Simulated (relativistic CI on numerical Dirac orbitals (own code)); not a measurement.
# Hg⁴⁷⁺: one ion under different settings

Aim: see what numerical and physical settings do to the SCF, the total energy and the lowest levels of Hg⁴⁷⁺.

The numbers are computed with relativistic CI on numerical Dirac orbitals (own code) version 3 (Dirac-Coulomb-Breit CI, KLI orbitals optimised for each configuration, model QED (radiative potential, 1s self-energy scaled to tabulated hydrogen-like ionisation energies), numerical settings as typed), except any that are marked as measured or tabulated.

## 1. The system

```
ion            : Hg⁴⁷⁺ (Hg XLVIII)
nuclear charge : 80
electrons      : 33
isotope        : A = 202
```

## 2. Usual settings

Settings, as recorded:

```ini
atom Hg  Z=80  charge=47  electrons=33
nucleus A=202  rms_radius_fm=5.4648
hamiltonian dirac-coulomb  breit=on  qed=on  c_scale=1
orbitals kli  potential=per-configuration
slater_scale 1
correlation none
mixing on
grid step=0.0125 r_max=3.1
scf mixing=0.4 start=green max_iterations=150 tolerance=2e-08 node_fill=0.05
configurations
  [Ar] 3d10 4s2 4p3
end
```

On the command line:

```bash
python run_levels.py task.json out
```

One command runs all members of the session, one after another, from task.json.

Results of the run (chosen fields of its result record, rounded):

```text
{
  "status": "converged",
  "levels [i, E_cm, J2, conf, term, w_term, w_jj]": [
    [0, 0, 3, "4p3", "2P*", 0.4758, 0.9984],
    [1, 1112336.9, 3, "4p3", "4S*", 0.5503, 0.9982],
    [2, 1166194, 5, "4p3", "2D*", 1, 1],
    [3, 1232887.1, 1, "4p3", "2P*", 1, 1],
    [4, 2357750.9, 3, "4p3", "2P*", 0.5225, 0.9987]
  ],
  "total_energy [Ha]": -18058.113211,
  "n_levels_all": 5,
  "overlap": 1.12611e-11,
  "scf_iterations": [10],
  "orbital_energies [Ha]": {"1s": -3138.27, "2s": -629.644, "2p1/2": -608.059, "2p3/2": -536.458, "3s": -214.202, "3p1/2": -204.717, "3p3/2": -188.225, "3d3/2": -172.951, "3d5/2": -169.371, "4s": -102.935, "4p1/2": -98.8104, "4p3/2": -93.3614},
  "configurations [conf, odd, states, E_av_Ha, breit_Ha, qed_Ha]": [
    ["4p3", 1, 20, -18090.18399, 21.83, 15.56]
  ],
  "scf_steps of the first configuration [iteration, E_Ha, residual, outer_eigenvalue_Ha]": [
    [1, -17893.73509, 7.41, -134.3],
    [2, -18028.64971, 4.2, -115.1],
    [3, -18089.89201, 0.214, -93.83],
    [4, -18090.10815, 0.139, -93.94],
    [5, -18090.18399, 0.00121, -93.36],
    [6, -18090.184, 0.000187, -93.36],
    [7, -18090.18399, 1.14e-05, -93.36],
    [8, -18090.18399, 2.92e-07, -93.36],
    [9, -18090.18399, 2.2e-07, -93.36],
    [10, -18090.18399, 4.54e-10, -93.36]
  ]
}
```

Run time: 0.054 s. Hardware: 1 thread, shared host.

## 3. Nuclear radius 7.1042, potential mixing 0.05, speed-of-light factor 2

Settings, as recorded:

```ini
atom Hg  Z=80  charge=47  electrons=33
nucleus A=202  rms_radius_fm=7.1042
hamiltonian dirac-coulomb  breit=on  qed=on  c_scale=2
orbitals kli  potential=per-configuration
slater_scale 1
correlation none
mixing on
grid step=0.0125 r_max=3.1
scf mixing=0.05 start=green max_iterations=150 tolerance=2e-08 node_fill=0.05
configurations
  [Ar] 3d10 4s2 4p3
end
```

Results of the run:

```text
{
  "status": "converged",
  "levels [i, E_cm, J2, conf, term, w_term]": [
    [0, 0, 3, "4p3", "4S*", 0.4329],
    [1, 199960.99, 3, "4p3", "2D*", 0.5166],
    [2, 249758.39, 5, "4p3", "2D*", 1],
    [3, 315005.28, 1, "4p3", "2P*", 1],
    [4, 517181.59, 3, "4p3", "2P*", 0.5952]
  ],
  "total_energy [Ha]": -17112.347502,
  "n_levels_all": 5,
  "overlap": 1.48392e-11,
  "scf_iterations": [12],
  "orbital_energies [Ha]": {"1s": -2907.98, "2s": -566.996, "2p1/2": -548.833, "2p3/2": -533.895, "3s": -197.763, "3p1/2": -189.527, "3p3/2": -186.11, "3d3/2": -171.459, "3d5/2": -170.578, "4s": -97.0931, "4p1/2": -93.4489, "4p3/2": -92.3067},
  "configurations [conf, odd, states, E_av_Ha, breit_Ha, qed_Ha]": [
    ["4p3", 1, 20, -17125.0149, 5.036, 8.77]
  ],
  "scf_steps of the first configuration [iteration, E_Ha, residual, outer_eigenvalue_Ha]": [
    [1, -16954.83918, 6.87, -130.9],
    [2, -16972.28827, 6.52, -128.6],
    [3, -17124.2984, 0.343, -92.9],
    [4, -17124.7522, 0.16, -93.52],
    [5, -17125.00883, 0.0447, -92.14],
    [6, -17125.01484, 0.00178, -92.3],
    [7, -17125.0149, 0.000811, -92.3],
    [8, -17125.0149, 2e-05, -92.31],
    [9, -17125.0149, 6.72e-06, -92.31],
    [10, -17125.0149, 9.96e-07, -92.31],
    [11, -17125.0149, 3.38e-08, -92.31],
    [12, -17125.0149, 2.38e-10, -92.31]
  ]
}
```

It took 0.058 s on 1 thread, shared host.

With a scaled speed of light this is not the real ion; the QED potentials keep the true α and change only through the orbitals.

## 4. Grid step 0.02, iteration limit 30, tolerance 1e-06

Settings, as recorded:

```ini
atom Hg  Z=80  charge=47  electrons=33
nucleus A=202  rms_radius_fm=5.4648
hamiltonian dirac-coulomb  breit=on  qed=on  c_scale=1
orbitals kli  potential=per-configuration
slater_scale 1
correlation none
mixing on
grid step=0.02 r_max=3.1
scf mixing=0.4 start=green max_iterations=30 tolerance=1e-06 node_fill=0.05
configurations
  [Ar] 3d10 4s2 4p3
end
```

Results of the run:

```text
{
  "status": "converged",
  "levels [i, E_cm, J2, conf, term, w_term]": [
    [0, 0, 3, "4p3", "2P*", 0.4758],
    [1, 1112336.9, 3, "4p3", "4S*", 0.5503],
    [2, 1166194, 5, "4p3", "2D*", 1],
    [3, 1232887, 1, "4p3", "2P*", 1],
    [4, 2357750.8, 3, "4p3", "2P*", 0.5225]
  ],
  "total_energy [Ha]": -18058.113015,
  "n_levels_all": 5,
  "overlap": 3.03217e-10,
  "scf_iterations": [8],
  "orbital_energies [Ha]": {"1s": -3138.27, "2s": -629.644, "2p1/2": -608.059, "2p3/2": -536.458, "3s": -214.202, "3p1/2": -204.717, "3p3/2": -188.225, "3d3/2": -172.951, "3d5/2": -169.371, "4s": -102.935, "4p1/2": -98.8104, "4p3/2": -93.3614},
  "configurations [conf, odd, states, E_av_Ha, breit_Ha, qed_Ha]": [
    ["4p3", 1, 20, -18090.18376, 21.83, 15.56]
  ],
  "scf_steps of the first configuration [iteration, E_Ha, residual, outer_eigenvalue_Ha]": [
    [1, -17893.73486, 7.41, -134.3],
    [2, -18028.64948, 4.2, -115.1],
    [3, -18089.89178, 0.214, -93.83],
    [4, -18090.10792, 0.139, -93.94],
    [5, -18090.18376, 0.00121, -93.36],
    [6, -18090.18377, 0.000186, -93.36],
    [7, -18090.18376, 1.14e-05, -93.36],
    [8, -18090.18376, 2.91e-07, -93.36]
  ]
}
```

Run time: 0.036 s. Hardware: 1 thread, shared host.

## 5. Slater scale 0.5

Settings, as recorded:

```ini
atom Hg  Z=80  charge=47  electrons=33
nucleus A=202  rms_radius_fm=5.4648
hamiltonian dirac-coulomb  breit=on  qed=on  c_scale=1
orbitals kli  potential=per-configuration
slater_scale 0.5
correlation none
mixing on
grid step=0.0125 r_max=3.1
scf mixing=0.4 start=green max_iterations=150 tolerance=2e-08 node_fill=0.05
configurations
  [Ar] 3d10 4s2 4p3
end
```

Results of the run:

```text
{
  "status": "converged",
  "levels [i, E_cm, J2, conf, term, w_term]": [
    [0, 0, 3, "4p3", "2P*", 0.4881],
    [1, 1143174.9, 3, "4p3", "4S*", 0.5542],
    [2, 1169858.9, 5, "4p3", "2D*", 1],
    [3, 1203692.6, 1, "4p3", "2P*", 1],
    [4, 2354318.4, 3, "4p3", "2P*", 0.5115]
  ],
  "total_energy [Ha]": -18058.129892,
  "n_levels_all": 5,
  "overlap": 1.12611e-11,
  "scf_iterations": [10],
  "orbital_energies [Ha]": {"1s": -3138.27, "2s": -629.644, "2p1/2": -608.059, "2p3/2": -536.458, "3s": -214.202, "3p1/2": -204.717, "3p3/2": -188.225, "3d3/2": -172.951, "3d5/2": -169.371, "4s": -102.935, "4p1/2": -98.8104, "4p3/2": -93.3614},
  "configurations [conf, odd, states, E_av_Ha, breit_Ha, qed_Ha]": [
    ["4p3", 1, 20, -18090.18399, 21.83, 15.56]
  ],
  "scf_steps of the first configuration [iteration, E_Ha, residual, outer_eigenvalue_Ha]": [
    [1, -17893.73509, 7.41, -134.3],
    [2, -18028.64971, 4.2, -115.1],
    [3, -18089.89201, 0.214, -93.83],
    [4, -18090.10815, 0.139, -93.94],
    [5, -18090.18399, 0.00121, -93.36],
    [6, -18090.184, 0.000187, -93.36],
    [7, -18090.18399, 1.14e-05, -93.36],
    [8, -18090.18399, 2.92e-07, -93.36],
    [9, -18090.18399, 2.2e-07, -93.36],
    [10, -18090.18399, 4.54e-10, -93.36]
  ]
}
```

It took 0.053 s on 1 thread, shared host.

## 6. Breit term off, potential mixing 0.1

Settings, as recorded:

```ini
atom Hg  Z=80  charge=47  electrons=33
nucleus A=202  rms_radius_fm=5.4648
hamiltonian dirac-coulomb  breit=off  qed=on  c_scale=1
orbitals kli  potential=per-configuration
slater_scale 1
correlation none
mixing on
grid step=0.0125 r_max=3.1
scf mixing=0.1 start=green max_iterations=150 tolerance=2e-08 node_fill=0.05
configurations
  [Ar] 3d10 4s2 4p3
end
```

Results of the run:

```text
{
  "status": "converged",
  "levels [i, E_cm, J2, conf, term, w_term]": [
    [0, 0, 3, "4p3", "2P*", 0.4761],
    [1, 1124545.8, 3, "4p3", "4S*", 0.5504],
    [2, 1179055.7, 5, "4p3", "2D*", 1],
    [3, 1244774.6, 1, "4p3", "2P*", 1],
    [4, 2382016.8, 3, "4p3", "2P*", 0.5222]
  ],
  "total_energy [Ha]": -18080.000486,
  "n_levels_all": 5,
  "overlap": 1.1261e-11,
  "scf_iterations": [11],
  "orbital_energies [Ha]": {"1s": -3138.27, "2s": -629.644, "2p1/2": -608.059, "2p3/2": -536.458, "3s": -214.202, "3p1/2": -204.717, "3p3/2": -188.225, "3d3/2": -172.951, "3d5/2": -169.371, "4s": -102.935, "4p1/2": -98.8104, "4p3/2": -93.3614},
  "configurations [conf, odd, states, E_av_Ha, breit_Ha, qed_Ha]": [
    ["4p3", 1, 20, -18090.18399, 0, 15.56]
  ],
  "scf_steps of the first configuration [iteration, E_Ha, residual, outer_eigenvalue_Ha]": [
    [1, -17893.73509, 7.41, -134.3],
    [2, -17933.35344, 6.64, -129.3],
    [3, -18089.401, 0.36, -93.98],
    [4, -18090.11113, 0.221, -95.39],
    [5, -18090.18402, 0.00805, -93.33],
    [6, -18090.18388, 0.00162, -93.36],
    [7, -18090.18399, 8.69e-05, -93.36],
    [8, -18090.18399, 5.4e-05, -93.36],
    [9, -18090.18399, 1.33e-06, -93.36],
    [10, -18090.18399, 1.21e-06, -93.36],
    [11, -18090.18399, 5.05e-10, -93.36]
  ]
}
```

Run time: 0.054 s. Hardware: 1 thread, shared host.

## 7. Tolerance 0.3

Settings, as recorded:

```ini
atom Hg  Z=80  charge=47  electrons=33
nucleus A=202  rms_radius_fm=5.4648
hamiltonian dirac-coulomb  breit=on  qed=on  c_scale=1
orbitals kli  potential=per-configuration
slater_scale 1
correlation none
mixing on
grid step=0.0125 r_max=3.1
scf mixing=0.4 start=green max_iterations=92 tolerance=0.3 node_fill=0.05
configurations
  [Ar] 3d10 4s2 4p3
end
```

Results of the run:

```text
{
  "status": "converged",
  "levels [i, E_cm, J2, conf, term, w_term]": [
    [0, 0, 3, "4p3", "2P*", 0.4759],
    [1, 1115183.1, 3, "4p3", "4S*", 0.5504],
    [2, 1168918.7, 5, "4p3", "2D*", 1],
    [3, 1235475.3, 1, "4p3", "2P*", 1],
    [4, 2363101.4, 3, "4p3", "2P*", 0.5224]
  ],
  "total_energy [Ha]": -18057.984277,
  "n_levels_all": 5,
  "overlap": 1.79354e-11,
  "scf_iterations": [3],
  "orbital_energies [Ha]": {"1s": -3133.27, "2s": -625.649, "2p1/2": -603.655, "2p3/2": -532.321, "3s": -213.561, "3p1/2": -203.885, "3p3/2": -187.635, "3d3/2": -171.853, "3d5/2": -168.382, "4s": -103.435, "4p1/2": -99.2736, "4p3/2": -93.8264},
  "configurations [conf, odd, states, E_av_Ha, breit_Ha, qed_Ha]": [
    ["4p3", 1, 20, -18089.89201, 21.7, 15.54]
  ],
  "scf_steps of the first configuration [iteration, E_Ha, residual, outer_eigenvalue_Ha]": [
    [1, -17893.73509, 7.41, -134.3],
    [2, -18028.64971, 4.2, -115.1],
    [3, -18089.89201, 0.214, -93.83]
  ]
}
```

It took 0.042 s on 1 thread, shared host.

A bad setting: its result is shown only for the comparison.

## 8. Comparison

| setting | total energy less usual (Ha) | largest shift of a level among the lowest eight of both runs, same label and place (cm⁻¹) | SCF iterations | time | lowest level | kind of change |
| --- | --- | --- | --- | --- | --- | --- |
| usual | 0 | 0 | 10 | 0.054 s | 4p3 [4p3/2] J=3/2° | - |
| nuclear radius 7.1042, potential mixing 0.05, speed-of-light factor 2 | 946 | 1.84e+06 | 12 | 0.058 s | 4p3 [4p3/2] J=3/2° | unphysical constant |
| grid step 0.02, iteration limit 30, tolerance 1e-06 | 0.000196 | 0.0620 | 8 | 0.036 s | 4p3 [4p3/2] J=3/2° | numerical |
| Slater scale 0.5 | -0.0167 | 30800 | 10 | 0.053 s | 4p3 [4p3/2] J=3/2° | model term |
| Breit term off, potential mixing 0.1 | -21.9 | 24300 | 11 | 0.054 s | 4p3 [4p3/2] J=3/2° | model term |
| tolerance 0.3 | 0.129 | 5350 | 3 | 0.042 s | 4p3 [4p3/2] J=3/2° | unsound |

## 9. Results

| quantity | value |
| --- | --- |
| lowest level, usual settings | 4p3 [4p3/2] J=3/2° |
| total energy | -18058.1132 Ha |
| first excitation | 137.91 eV |

**Reading.** Among the runs whose levels can be followed, they move most under «nuclear radius 7.1042, potential mixing 0.05, speed-of-light factor 2» (unphysical constant), by up to 1.84e+06 cm⁻¹. Only the listed configurations are in the model.
